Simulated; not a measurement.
# Sr2CoReO6: one candidate structure

Where does Sr2CoReO6 go from the start given, K2NaCrF6 type (Fm-3m, No. 225)?

Method: DFT PBE, scalar-relativistic, plane waves, PAW.

## 1. The structure to begin with

Symmetry: Fm-3m, No. 225, cubic system. The conventional cell has a = 7.853 Å, b = 7.853 Å, c = 7.853 Å, α = 90.00°, β = 90.00°, γ = 90.00°. Sr (site symmetry -43m) has 12 O at 2.78 Å in its first shell of neighbours. Co (site symmetry m-3m) has 6 O at 2.13 Å in its first shell of neighbours. Re (site symmetry m-3m) is surrounded by 6 O at 1.80 Å. O (site symmetry 4mm) has 1 Re at 1.80 Å and 1 Co at 2.13 Å in its first shell of neighbours.

As a file:

```cif
data_structure
_symmetry_space_group_name_H-M 'P 1'
_symmetry_Int_Tables_number 1
_cell_length_a 5.5528
_cell_length_b 5.5528
_cell_length_c 5.5528
_cell_angle_alpha 60.000
_cell_angle_beta 60.000
_cell_angle_gamma 60.000
_cell_volume 121.07
loop_
_atom_site_label
_atom_site_type_symbol
_atom_site_fract_x
_atom_site_fract_y
_atom_site_fract_z
_atom_site_occupancy
Sr1 Sr 0.25000 0.25000 0.25000 1
Sr2 Sr 0.75000 0.75000 0.75000 1
Co1 Co 0.50000 0.50000 0.50000 1
Re1 Re 0.00000 0.00000 0.00000 1
O1 O 0.77070 0.22930 0.22930 1
O2 O 0.22930 0.77070 0.22930 1
O3 O 0.22930 0.77070 0.77070 1
O4 O 0.77070 0.22930 0.77070 1
O5 O 0.22930 0.22930 0.77070 1
O6 O 0.77070 0.77070 0.22930 1
```

This is candidate A: K2NaCrF6 type (Fm-3m, No. 225).

## 2. Probe: one point at the start (candidate A)

input.yaml

```yaml
crystal:
  lattice:
    - [0.0, 3.9264263188, 3.9264263188]
    - [3.9264263188, 0.0, 3.9264263188]
    - [3.9264263188, 3.9264263188, 0.0]
  atoms:
    - { symbol: Sr, position: [0.25, 0.25, 0.25] }
    - { symbol: Sr, position: [0.75, 0.75, 0.75] }
    - { symbol: Co, position: [0.5, 0.5, 0.5], spin: 3.0 }
    - { symbol: Re, position: [0.0, 0.0, 0.0], spin: 1.0 }
    - { symbol: O, position: [0.7707, 0.2293, 0.2293] }
    - { symbol: O, position: [0.2293, 0.7707, 0.2293] }
    - { symbol: O, position: [0.2293, 0.7707, 0.7707] }
    - { symbol: O, position: [0.7707, 0.2293, 0.7707] }
    - { symbol: O, position: [0.2293, 0.2293, 0.7707] }
    - { symbol: O, position: [0.7707, 0.7707, 0.2293] }
basis:
  ecutwfc: 420
kpoints:
  mp_grid: { grid: [4, 4, 4] }
hamiltonian:
  xc: pbe
scf:
  occupations: { method: gaussian, width: 0.1 }
  lower_state_search: "off"
output:
  forces: true
  stress: true
  eigenvalues: true
  populations: true
magnetization:
  spin_polarized: true
```

Command:

```console
dft run input.yaml --threads 1 --pin off --max-ram 2560MiB --backend cpu --events-out ev --progress --plain --runs-dir out
```

The program printed (excerpt; [...] marks lines left out):

```text
[...]
SCF converged after 19 iterations
Magnetization: 2.0001 μB (45.0000 up, 43.0000 down)
Absolute magnetization: 2.6276 μB (∫|ρ↑−ρ↓|, with the PAW one-centre terms)
Spin contamination: 0.1641 ħ² per cell (⟨S²⟩ above its minimum at these occupations)
[...]
Free energy (F): -26491.669337 eV
[...]
E sigma→0 (E₀):  -26491.668636 eV
Entropy (-TS):   -0.001403 eV (-0.140 meV/atom)
Fermi energy:    13.339919 eV
[...]
--- Forces (eV/Å), atoms counted from 1 ---
  atom   1  Sr    -0.00000000    -0.00000000    -0.00000000
  atom   2  Sr    -0.00000000    -0.00000000     0.00000000
  atom   3  Co     0.00000000    -0.00000000     0.00000000
[...]
  atom   8  O     -0.00000000    -4.51270013     0.00000000
[...]
--- Stress (GPa, compression-positive) ---
       19.893138       0.000000      -0.000000
        0.000000      19.893138       0.000000
       -0.000000       0.000000      19.893138
  P = ⅓ Tr σ = 19.8931 GPa (198.931 kbar)
--- Band table (eV; the first three rows and the last of 16) ---
[...]
--- Löwdin populations: 10 sites ---
  site symbol       q [e]    m [muB]
     0     Sr      8.2927    -0.0102
     1     Sr      8.2927    -0.0102
     2     Co     16.0821     2.0985
     3     Re     13.2100    -0.2143
     4      O      6.8887     0.0286
     5      O      6.8887     0.0286
     6      O      6.8887     0.0286
     7      O      6.8887     0.0286
     8      O      6.8887     0.0286
     9      O      6.8887     0.0286
  spilling = 0.008983 (of n_electrons = 88.000000)
```

Run time: 16 s. Hardware: 1 thread of Arm Neoverse V1, shared host; peak memory 0.46 GiB.

Per atom:

| atom | moment in the atom's sphere (μB) | Löwdin electrons |
| --- | --- | --- |
| Sr1 | -0.01 | 8.29 |
| Sr2 | -0.01 | 8.29 |
| Co3 | 2.07 | 16.08 |
| Re4 | -0.11 | 13.21 |
| O5 | 0.02 | 6.89 |
| O6 | 0.02 | 6.89 |
| O7 | 0.02 | 6.89 |
| O8 | 0.02 | 6.89 |
| O9 | 0.02 | 6.89 |
| O10 | 0.02 | 6.89 |

The Löwdin counts miss 0.79 of the 88 electrons, which the atomic orbitals do not span, so they are no charges.

Read-out: pressure 19.9 GPa, largest force 4.51 eV/Å, gap on this mesh 0.24 eV. With stress or forces this large, a rough relaxation on a coarse mesh goes ahead of the careful one.

## 3. A loose first relaxation (candidate A)

input.yaml: that of step 2 with these lines changed.

```diff
@@ -8,4 +8,4 @@
     - { symbol: Sr, position: [0.75, 0.75, 0.75] }
-    - { symbol: Co, position: [0.5, 0.5, 0.5], spin: 3.0 }
-    - { symbol: Re, position: [0.0, 0.0, 0.0], spin: 1.0 }
+    - { symbol: Co, position: [0.5, 0.5, 0.5], spin: 2.28 }
+    - { symbol: Re, position: [0.0, 0.0, 0.0], spin: -0.12 }
     - { symbol: O, position: [0.7707, 0.2293, 0.2293] }
@@ -32 +32,6 @@
   spin_polarized: true
+relax:
+  adjacent_minimum: "off"
+  f_tol: 0.04
+  max_steps: 70
+  cell: { stress_tol: 0.4 }
```

Command:

```console
dft run input.yaml --threads 1 --pin off --max-ram 2560MiB --backend cpu --events-out ev --progress --plain --runs-dir out
```

The program printed:

```text
Warning: RAYON_NUM_THREADS=1 ignored (pool sized by the plan → 1); use --threads N
Engine: dft, aarch64-unknown-linux-gnu
Pseudopotentials: kind: paw
Pseudopotential: Sr, paw, valence charge 10, recommended cutoff 420 eV (normal), Sr.paw
Pseudopotential: Co, paw, valence charge 17, recommended cutoff 420 eV (normal), Co.paw
Pseudopotential: Re, paw, valence charge 15, recommended cutoff 420 eV (normal), Re.paw
Pseudopotential: O, paw, valence charge 6, recommended cutoff 420 eV (normal), O.paw
Functional definition: PBE
  parameter kappa = 0.804
  parameter beta = 0.06672455060314922
  exchange = pbe_x(kappa = kappa, mu = beta*pi^2/3)
  correlation = pbe_c(beta = beta)
Crystal: 10 atoms, lattice volume = 121.066 Å³
Basis set: ecut = 420 eV, 2421 PW (Γ), exchange–correlation on 80×80×80 points (8 copies of the dense FFT grid, shifted against one another)
Bands: 56, of which v1, the nominal top of the filled ones, is band 44 counted from 1 (43 counted from 0)
Symmetry: 48 space group operations
Space group: Fm-3m (ITA 225), of the structure as read, at distance tolerance 4.9e-5 Å
Magnetic group: BNS 225.116 (UNI 1618), of the structure as read, at distance tolerance 4.9e-5 Å
k-points: 8 of 64
Non-local potential: Sr, projectors of the file, l = 0: 3, l = 1: 2, l = 2: 2
Non-local potential: Co, projectors of the file, l = 0: 3, l = 1: 2, l = 2: 3, l = 3: 1
Non-local potential: Re, projectors of the file, l = 0: 3, l = 1: 2, l = 2: 2, l = 3: 1
Non-local potential: O, projectors of the file, l = 0: 2, l = 1: 2, l = 2: 1
PAW form: soft (Blöchl's): semilocal exchange-correlation on the pseudo side does not see the compensation charge
PAW one-centre angular grid: Sr, 110 points (default); XC on 64 Gauss nodes
PAW one-centre angular grid: Co, 590 points (default); XC on 64 Gauss nodes
PAW one-centre angular grid: Re, 590 points (default); XC on 64 Gauss nodes
PAW one-centre angular grid: O, 110 points (default); XC on 64 Gauss nodes
Initial density: superposition of atomic densities (chi_scale 0.1, normalization cell, long waves kept (reshape's long-wave potential 0.01 eV rms))
Starting moments: Σ|m| = 2.4 μB on 2 of 10 sites
Initial wavefunctions: pseudopotential atomic-orbital guess
Functional: x = pbe(κ = 0.804, μ = 0.2195149727645171), c = pbe(β = 0.06672455060314922)
SCF iter   1: F=—  HF=-26500.339341 eV  |F-HF|=—  |Δ(HF+E_count)|=         —  Δρ=1.86e-1 (↑6.71e-2 ↓1.86e-1)  dr2=7.92e1  dr2_m=4.43e0  M=1.186 μB ∫|m|=1.201 μB  β_m=0.30  ethr=3.10e-3  ⟨swp⟩=9.7  Hψ=4307  notcnv=0
preconditioner: auto → Kerker (q_TF=auto, 2.587 Å⁻¹)  [metal: Δε(μ)=0.045 eV  Ē_g=13.517 eV  σ=0.100 eV  W_gap=0.24  n_scr=26 (ndim 8)  ℏωp=27.8 eV  f_vac=0.000  D(μ)=2.61/eV (n_scr^D=14)]
spin=Collinear: Kerker preconditioning applied to the charge; magnetization (m = ρ↑ − ρ↓) channel mixes plain (no charge-response kernel on spin).
SCF iter   2: F=—  HF=-26492.774912 eV  |F-HF|=—  |Δ(HF+E_count)|=    7.56e0  Δρ=6.28e-2 (↑3.18e-2 ↓6.28e-2)  dr2=5.68e0  dr2_m=7.12e-1  M=2.001 μB ∫|m|=2.460 μB  β_m=1.00  ethr=3.10e-3  ⟨swp⟩=3.8  Hψ=2075  notcnv=0  defer=74
preconditioner: auto → Resta (q_TF=auto, 2.587 Å⁻¹)  ε∞=5.4  [insulator: Δε(μ)=0.407 eV  Ē_g=13.237 eV  σ=0.100 eV  W_gap=1.00  n_scr=26 (ndim 8)  ℏωp=27.8 eV  f_vac=0.000  D(μ)=0.03/eV (n_scr^D=0)  ε∞_Penn≈5.4]
spin=Collinear: Resta preconditioning applied to the charge; magnetization (m = ρ↑ − ρ↓) channel mixes plain (no charge-response kernel on spin).
SCF iter   3: F=—  HF=-26491.635540 eV  |F-HF|=—  |Δ(HF+E_count)|=    1.14e0  Δρ=2.16e-2 (↑2.05e-2 ↓2.16e-2)  dr2=2.47e0  dr2_m=7.19e-3  M=2.000 μB ∫|m|=2.363 μB  β_m=0.30  ethr=3.10e-3  ⟨swp⟩=2.4  Hψ=1862  notcnv=0  defer=75
SCF iter   4: F=—  HF=-26491.672993 eV  |F-HF|=—  |Δ(HF+E_count)|=   3.75e-2  Δρ=7.26e-2 (↑1.43e-2 ↓7.26e-2)  dr2=9.14e0  dr2_m=1.21e0  M=2.524 μB ∫|m|=3.272 μB  β_m=1.00  ethr=2.81e-3  ⟨swp⟩=3.2  Hψ=1635  notcnv=0  defer=90
SCF iter   5: F=—  HF=-26491.943629 eV  |F-HF|=—  |Δ(HF+E_count)|=   2.71e-1  Δρ=6.88e-2 (↑1.47e-2 ↓6.88e-2)  dr2=6.22e0  dr2_m=1.56e0  M=2.000 μB ∫|m|=2.246 μB  β_m=0.30  ethr=2.81e-3  ⟨swp⟩=3.1  Hψ=1482  notcnv=0  defer=90
SCF iter   6: F=—  HF=-26491.511161 eV  |F-HF|=—  |Δ(HF+E_count)|=   4.32e-1  Δρ=1.55e-2 (↑1.03e-2 ↓1.55e-2)  dr2=5.69e-2  dr2_m=1.72e-1  M=2.000 μB ∫|m|=2.626 μB  β_m=0.30  ethr=2.81e-3  ⟨swp⟩=2.8  Hψ=1349  notcnv=0  defer=89
SCF iter   7: F=—  HF=-26491.595509 eV  |F-HF|=—  |Δ(HF+E_count)|=   8.43e-2  Δρ=1.41e-2 (↑7.69e-3 ↓1.41e-2)  dr2=1.42e-1  dr2_m=1.20e-1  M=2.000 μB ∫|m|=2.570 μB  β_m=0.30  ethr=6.46e-5  ⟨swp⟩=2.4  Hψ=1831  notcnv=0  defer=71
Mixer restart at iter 7: flushing history
spin-set hold released at iteration 7 (site moments contracting): the magnetisation degrees of freedom join the quasi-Newton model from the next iteration; the mixer history was flushed
SCF iter   8: F=—  HF=-26491.633633 eV  |F-HF|=—  |Δ(HF+E_count)|=   3.81e-2  Δρ=8.79e-3 (↑8.79e-3 ↓3.63e-3)  dr2=1.35e-1  dr2_m=1.21e-2  M=2.002 μB ∫|m|=2.723 μB  β_m=0.30  ethr=6.46e-5  ⟨swp⟩=2.0  Hψ=1412  notcnv=0  defer=71
SCF iter   9: F=—  HF=-26491.649130 eV  |F-HF|=—  |Δ(HF+E_count)|=   1.55e-2  Δρ=1.15e-2 (↑2.70e-3 ↓1.15e-2)  dr2=1.17e-1  dr2_m=5.14e-2  M=2.000 μB ∫|m|=2.561 μB  β_m=0.15  ethr=6.46e-5  ⟨swp⟩=2.0  Hψ=1733  notcnv=0  defer=71
SCF iter  10: F=—  HF=-26491.658365 eV  |F-HF|=—  |Δ(HF+E_count)|=   9.24e-3  Δρ=3.21e-3 (↑2.71e-3 ↓3.21e-3)  dr2=2.23e-3  dr2_m=9.08e-3  M=2.000 μB ∫|m|=2.625 μB  β_m=0.36  ethr=6.46e-5  ⟨swp⟩=2.0  Hψ=966  notcnv=0  defer=71
SCF iter  11: F=—  HF=-26491.669141 eV  |F-HF|=—  |Δ(HF+E_count)|=   1.08e-2  Δρ=1.21e-3 (↑3.62e-4 ↓1.21e-3)  dr2=2.56e-3  dr2_m=2.60e-4  M=2.000 μB ∫|m|=2.635 μB  β_m=0.47  ethr=2.53e-6  ⟨swp⟩=2.0  Hψ=1563  notcnv=0  defer=71
SCF iter  12: F=—  HF=-26491.669086 eV  |F-HF|=—  |Δ(HF+E_count)|=   5.58e-5  Δρ=1.66e-4 (↑1.44e-4 ↓1.66e-4)  dr2=9.06e-5  dr2_m=7.56e-6  M=2.000 μB ∫|m|=2.625 μB  β_m=0.73  ethr=2.53e-6  ⟨swp⟩=1.8  Hψ=850  notcnv=0  defer=71
SCF iter  13: F=—  HF=-26491.669326 eV  |F-HF|=—  |Δ(HF+E_count)|=   2.40e-4  Δρ=4.67e-5 (↑4.67e-5 ↓4.02e-5)  dr2=1.03e-5  dr2_m=1.05e-7  M=2.000 μB ∫|m|=2.624 μB  β_m=0.79  ethr=1.03e-7  ⟨swp⟩=2.0  Hψ=1400  notcnv=0  defer=71
SCF iter  14: F=—  HF=-26491.669338 eV  |F-HF|=—  |Δ(HF+E_count)|=   1.23e-5  Δρ=8.70e-5 (↑3.24e-5 ↓8.70e-5)  dr2=1.50e-5  dr2_m=9.10e-7  M=2.000 μB ∫|m|=2.625 μB  β_m=0.88  ethr=1.17e-8  ⟨swp⟩=2.0  Hψ=1363  notcnv=0  defer=71
SCF iter  15: F=—  HF=-26491.669337 eV  |F-HF|=—  |Δ(HF+E_count)|=   4.78e-7  Δρ=3.44e-6 (↑3.24e-6 ↓3.44e-6)  dr2=5.57e-8  dr2_m=2.31e-9  M=2.000 μB ∫|m|=2.624 μB  β_m=0.94  ethr=1.17e-8  ⟨swp⟩=2.0  Hψ=880  notcnv=0  defer=71
iter 16 did not close the SCF: its close was put off until two iterations running show no level that it waits for move by more than its bar (scf_convergence_deferred on its scf_iter line)
SCF iter  16: F=-26491.669337 eV  HF=-26491.669337 eV  |F-HF|=2.15e-9  |Δ(HF+E_count)|=   6.34e-8  Δρ=2.67e-6 (↑1.25e-6 ↓2.67e-6)  dr2=9.17e-9  dr2_m=2.47e-9  M=2.000 μB ∫|m|=2.624 μB  β_m=0.97  ethr=6.33e-11  ⟨swp⟩=10.3  Hψ=4223  notcnv=0
iter 17 did not close the SCF: its close was put off until two iterations running show no level that it waits for move by more than its bar (scf_convergence_deferred on its scf_iter line)
SCF iter  17: F=-26491.669337 eV  HF=-26491.669337 eV  |F-HF|=1.64e-8  |Δ(HF+E_count)|=   6.78e-9  Δρ=3.22e-6 (↑7.25e-7 ↓3.22e-6)  dr2=1.83e-8  dr2_m=1.80e-9  M=2.000 μB ∫|m|=2.624 μB  β_m=0.99  ethr=1.04e-11  ⟨swp⟩=1.8  Hψ=2340  notcnv=0
SCF iter  18: F=-26491.669337 eV  HF=-26491.669337 eV  |F-HF|=9.09e-11  |Δ(HF+E_count)|=  8.11e-10  Δρ=2.13e-7 (↑1.27e-7 ↓2.13e-7)  dr2=8.80e-11  dr2_m=1.06e-11  M=2.000 μB ∫|m|=2.624 μB  ethr=1.04e-11  ⟨swp⟩=1.7  Hψ=2084  notcnv=0
SCF 1 converged in 18 iterations: F = -26491.669337 eV  dr2 = 8.80e-11
relax step   1: F+E_penalty+E_count = -26491.66933750 eV  Δ(F+E_penalty+E_count) = +0.000e0 eV  max|allowed force component| = 4.513e0 eV/Å  Δτ_max = 0.0000 Å  P = +19.893 GPa  Ω = 121.066 Å³  (18 SCF iters, dr2 threshold 1.00e-7 eV, accepted)
[... from here on, the SCF cycles and remarks between the steps are left out ...]
relax step   2: F+E_penalty+E_count = -26492.92317149 eV  Δ(F+E_penalty+E_count) = -1.254e0 eV  max|allowed force component| = 8.325e-1 eV/Å  Δτ_max = 0.0596 Å  P = -0.248 GPa  Ω = 127.652 Å³  energy of the carried Pulay correction = -2.525e-2 eV  (13 SCF iters, dr2 threshold 1.00e-6 eV, accepted)
relax step   3: F+E_penalty+E_count = -26493.01998578 eV  Δ(F+E_penalty+E_count) = -9.681e-2 eV  max|allowed force component| = 1.207e-1 eV/Å  Δτ_max = 0.0319 Å  P = +1.214 GPa  Ω = 124.315 Å³  energy of the carried Pulay correction = -1.262e-2 eV  (12 SCF iters, dr2 threshold 1.00e-6 eV, accepted)
relax step   4: F+E_penalty+E_count = -26493.02073454 eV  Δ(F+E_penalty+E_count) = -7.488e-4 eV  max|allowed force component| = 2.641e-2 eV/Å  Δτ_max = 0.0010 Å  P = +0.175 GPa  Ω = 124.965 Å³  energy of the carried Pulay correction = -1.511e-2 eV  (9 SCF iters, dr2 threshold 1.00e-6 eV, accepted)
relax step   5: F+E_penalty+E_count = -26493.03940326 eV  Δ(F+E_penalty+E_count) = -1.867e-2 eV  max|allowed force component| = 2.565e-2 eV/Å  Δτ_max = 0.0000 Å  P = +0.413 GPa  Ω = 124.965 Å³  stress off target by 4.13e-1 GPa  SCF on the basis re-selected at this cell (its energy is not comparable with the rows above)  (9 SCF iters)
relax step   6: F+E_penalty+E_count = -26493.03870065 eV  Δ(F+E_penalty+E_count) = +7.026e-4 eV  max|allowed force component| = 2.025e-3 eV/Å  Δτ_max = 0.0000 Å  P = +0.014 GPa  Ω = 125.252 Å³  energy of the carried Pulay correction = -1.085e-3 eV  (9 SCF iters, dr2 threshold 4.27e-7 eV, accepted)
relax step   7: F+E_penalty+E_count = -26493.03879475 eV  Δ(F+E_penalty+E_count) = -9.410e-5 eV  max|allowed force component| = 1.986e-3 eV/Å  Δτ_max = 0.0000 Å  P = +0.021 GPa  Ω = 125.252 Å³  stress off target by 2.06e-2 GPa  SCF on the basis re-selected at this cell (its energy is not comparable with the rows above)  (4 SCF iters)
basis re-selected at this cell: Δ(F+E_penalty+E_count) = -9.410e-5 eV, ΔP = +0.006 GPa vs the last step (what re-selecting the basis moved, of the pressure what is left beyond the Pulay correction that the steps carried, after the strain that the cell walked since its last selection, with what the two solves' SCF thresholds leave and, on support functions, any second-order correction that the steps lacked; it is no measure of the basis error at this ecutwfc). This SCF's stress stands 2.06e-2 GPa from its target on what of the cell is left free (relax.cell.stress_tol is 4.00e-1 GPa) and its largest allowed force component is 1.99e-3 eV/Å (relax.f_tol is 4.00e-2 eV/Å): within both
SCF converged after 4 iterations
Magnetization: 2.0004 μB (45.0002 up, 42.9998 down)
Absolute magnetization: 3.1603 μB (∫|ρ↑−ρ↓|, with the PAW one-centre terms)
Spin contamination: 0.4843 ħ² per cell (⟨S²⟩ above its minimum at these occupations)
Per-site moments (μB) at R_I (Å): [(-0.006000157268579585, 1.158683441089687), (-0.006000157268579804, 1.1586834410896862), (2.283667388829554, 0.8482730987987414), (-0.2697951977413188, 0.7898315765966463), (0.027611310240542714, 0.7898315765966463), (0.027611310240542707, 0.7898315765966463), (0.027611310240542707, 0.7898315765966465), (0.027611310240542756, 0.7898315765966465), (0.027611310240542714, 0.7898315765966465), (0.027611310240542742, 0.7898315765966465)]
Free energy (F): -26493.038795 eV
Harris-Foulkes:  -26493.038795 eV  (|F-HF|=6.73e-8)
Internal energy: -26493.019077 eV  (E = F + TS)
E sigma→0 (E₀):  -26493.028936 eV
Entropy (-TS):   -0.019717 eV (-1.972 meV/atom)
Fermi energy:    12.304185 eV
--- Per-component energies (eV) ---
  E_band       = -667.015059
  E_kinetic    = 2524.889088
  E_local      = -8392.930695  (includes V_loc(G=0)·N_el)
  E_nonlocal   = 1202.287163
  E_hartree    = 3161.430474
  E_xc         = -1350.336866
  E_vxc        = -1395.388918  (∫ρ·V_xc dr)
  E_paw        = -16513.049158  (= ΣΔE_a)
  E_vpaw       = -928.745601  (= ΣTr[D̂ρ^β])
  E_aug_tail   = 0.014743  (compensation charges beyond the density's cutoff)
  E_ewald      = -7125.323826
  E_smearing   = -0.019717  (= −TS)
  E_closure    = -0.000000  (closes the sum)
  Σ components = -26493.038795   (vs F -26493.038795, Δ=0.00e0)
--- Forces (eV/Å), atoms counted from 1 ---
  atom   1  Sr     0.00000000     0.00000000     0.00000000
  atom   2  Sr    -0.00000000    -0.00000000    -0.00000000
  atom   3  Co     0.00000000    -0.00000000     0.00000000
  atom   4  Re    -0.00000000    -0.00000000     0.00000000
  atom   5  O     -0.00198636     0.00000000     0.00000000
  atom   6  O      0.00000000    -0.00198636     0.00000000
  atom   7  O      0.00198636    -0.00000000    -0.00000000
  atom   8  O     -0.00000000     0.00198636    -0.00000000
  atom   9  O      0.00000000     0.00000000    -0.00198636
  atom  10  O     -0.00000000    -0.00000000     0.00198636
  max |Σ_I F_I| component: 1.14e-17 eV/Å
--- Stress (GPa, compression-positive) ---
        0.020570      -0.000000      -0.000000
        0.000000       0.020570      -0.000000
        0.000000      -0.000000       0.020570
  P = ⅓ Tr σ = 0.0206 GPa (0.206 kbar)
--- Band table (eV; the first three rows and the last of 16) ---
  k-point 0 ↑: bands = ["-84.3145", "-70.5642", "-47.6016", "-47.6016", "-47.6016", "-32.4012", "-32.4012", "-32.4012", "-22.9415", "-22.8938", "-7.8885", "-6.8942", "-6.8942", "-6.3846", "-6.3846", "-6.3846", "-5.1311", "-5.1311", "-5.1311", "-4.9115", "-4.9115", "-4.9115", "4.0717", "4.7599", "4.7599", "5.4618", "5.4618", "5.4618", "6.7645", "6.7645", "6.7645", "8.7173", "8.7173", "8.7173", "9.2558", "9.2558", "9.2558", "9.7044", "9.7044", "9.7044", "9.8477", "9.8477", "9.8477", "10.3915", "10.3915", "12.7822", "12.7822", "12.7822", "15.3845", "15.3845", "15.5445", "16.7119", "16.7119", "16.7119", "18.1772", "18.1772"]
[... 3 lines left out ...]
--- Relaxed structure (5 steps of the walk, 5 accepted, 2 SCFs on fresh bases) ---
  F+E_penalty+E_count = -26493.03879475 eV   max|allowed force component| = 1.986e-3 eV/Å   (the final SCF, on the basis selected at the relaxed cell)
  cell:  # Å, volume = 125.2515 Å³
    - [8.534748155037622e-34, 3.9711628494433646, 3.9711628494433646]
    - [3.9711628494433646, 9.235361809685749e-34, 3.9711628494433646]
    - [3.9711628494433646, 3.9711628494433646, 9.362746110445648e-34]
  atoms:
    - { symbol: Sr, position: [0.25, 0.25, 0.25] }
    - { symbol: Sr, position: [0.7499999999999999, 0.7499999999999999, 0.7499999999999999] }
    - { symbol: Co, position: [0.5, 0.5, 0.5] }
    - { symbol: Re, position: [-8.656660114739806e-19, -1.7810353346115208e-19, 5.232654200137775e-19] }
    - { symbol: O, position: [0.7589190762775875, 0.24108092372241274, 0.24108092372241274] }
    - { symbol: O, position: [0.24108092372241274, 0.7589190762775875, 0.24108092372241274] }
    - { symbol: O, position: [0.24108092372241297, 0.7589190762775873, 0.7589190762775874] }
    - { symbol: O, position: [0.7589190762775873, 0.24108092372241297, 0.7589190762775874] }
    - { symbol: O, position: [0.24108092372241277, 0.24108092372241277, 0.7589190762775875] }
    - { symbol: O, position: [0.7589190762775873, 0.7589190762775873, 0.24108092372241297] }
--- Löwdin populations: 10 sites ---
  site symbol       q [e]    m [muB]
     0     Sr      8.2937    -0.0097
     1     Sr      8.2937    -0.0097
     2     Co     15.9158     2.3129
     3     Re     13.3230    -0.4740
     4      O      6.9030     0.0351
     5      O      6.9030     0.0351
     6      O      6.9030     0.0351
     7      O      6.9030     0.0351
     8      O      6.9030     0.0351
     9      O      6.9030     0.0351
  spilling = 0.008585 (of n_electrons = 88.000000)
```

Wall time 76 s (1 thread of Arm Neoverse V1, shared host); peak memory 0.49 GiB.

Relaxation path:

```
step  E - E(step 1) (eV/cell)  largest force component (eV/Å)  pressure (GPa)  volume (Å³)
   1                   0.0000                          4.5128           19.89       121.07
   2                  -1.2538                          0.8325           -0.25       127.65
   3                  -1.3506                          0.1207            1.21       124.31
   4                  -1.3514                          0.0264            0.17       124.96
   5                  -1.3701                          0.0257            0.41       124.96
   6                  -1.3694                          0.0020            0.01       125.25
   7                  -1.3695                          0.0020            0.02       125.25
```

Step 1 is the start. Steps 5, 7 each repeat the geometry before them on a plane-wave basis chosen anew, so the energy can jump there without any move.

Lengths and angles in the start's conventional setting:

|  | before | after | change |
| --- | --- | --- | --- |
| a (Å) | 7.853 | 7.942 | +1.1 % |
| b (Å) | 7.853 | 7.942 | +1.1 % |
| c (Å) | 7.853 | 7.942 | +1.1 % |
| volume (Å³/atom) | 12.11 | 12.53 | +3.5 % |
| shortest distance (Å) | 1.801 | 1.915 | +6.3 % |
| space group (0.01 Å) | Fm-3m | Fm-3m | same |

Forces and stress were held to the start's 48 operations: a distortion of lower symmetry was not tested.

By site:

| atom | moment in the atom's sphere (μB) | Löwdin electrons |
| --- | --- | --- |
| Sr1 | -0.01 | 8.29 |
| Sr2 | -0.01 | 8.29 |
| Co3 | 2.28 | 15.92 |
| Re4 | -0.27 | 13.32 |
| O5 | 0.03 | 6.90 |
| O6 | 0.03 | 6.90 |
| O7 | 0.03 | 6.90 |
| O8 | 0.03 | 6.90 |
| O9 | 0.03 | 6.90 |
| O10 | 0.03 | 6.90 |

The Löwdin counts miss 0.76 of the 88 electrons, which the atomic orbitals do not span, so they are no charges.

(Part 1 of 2 ends here.)
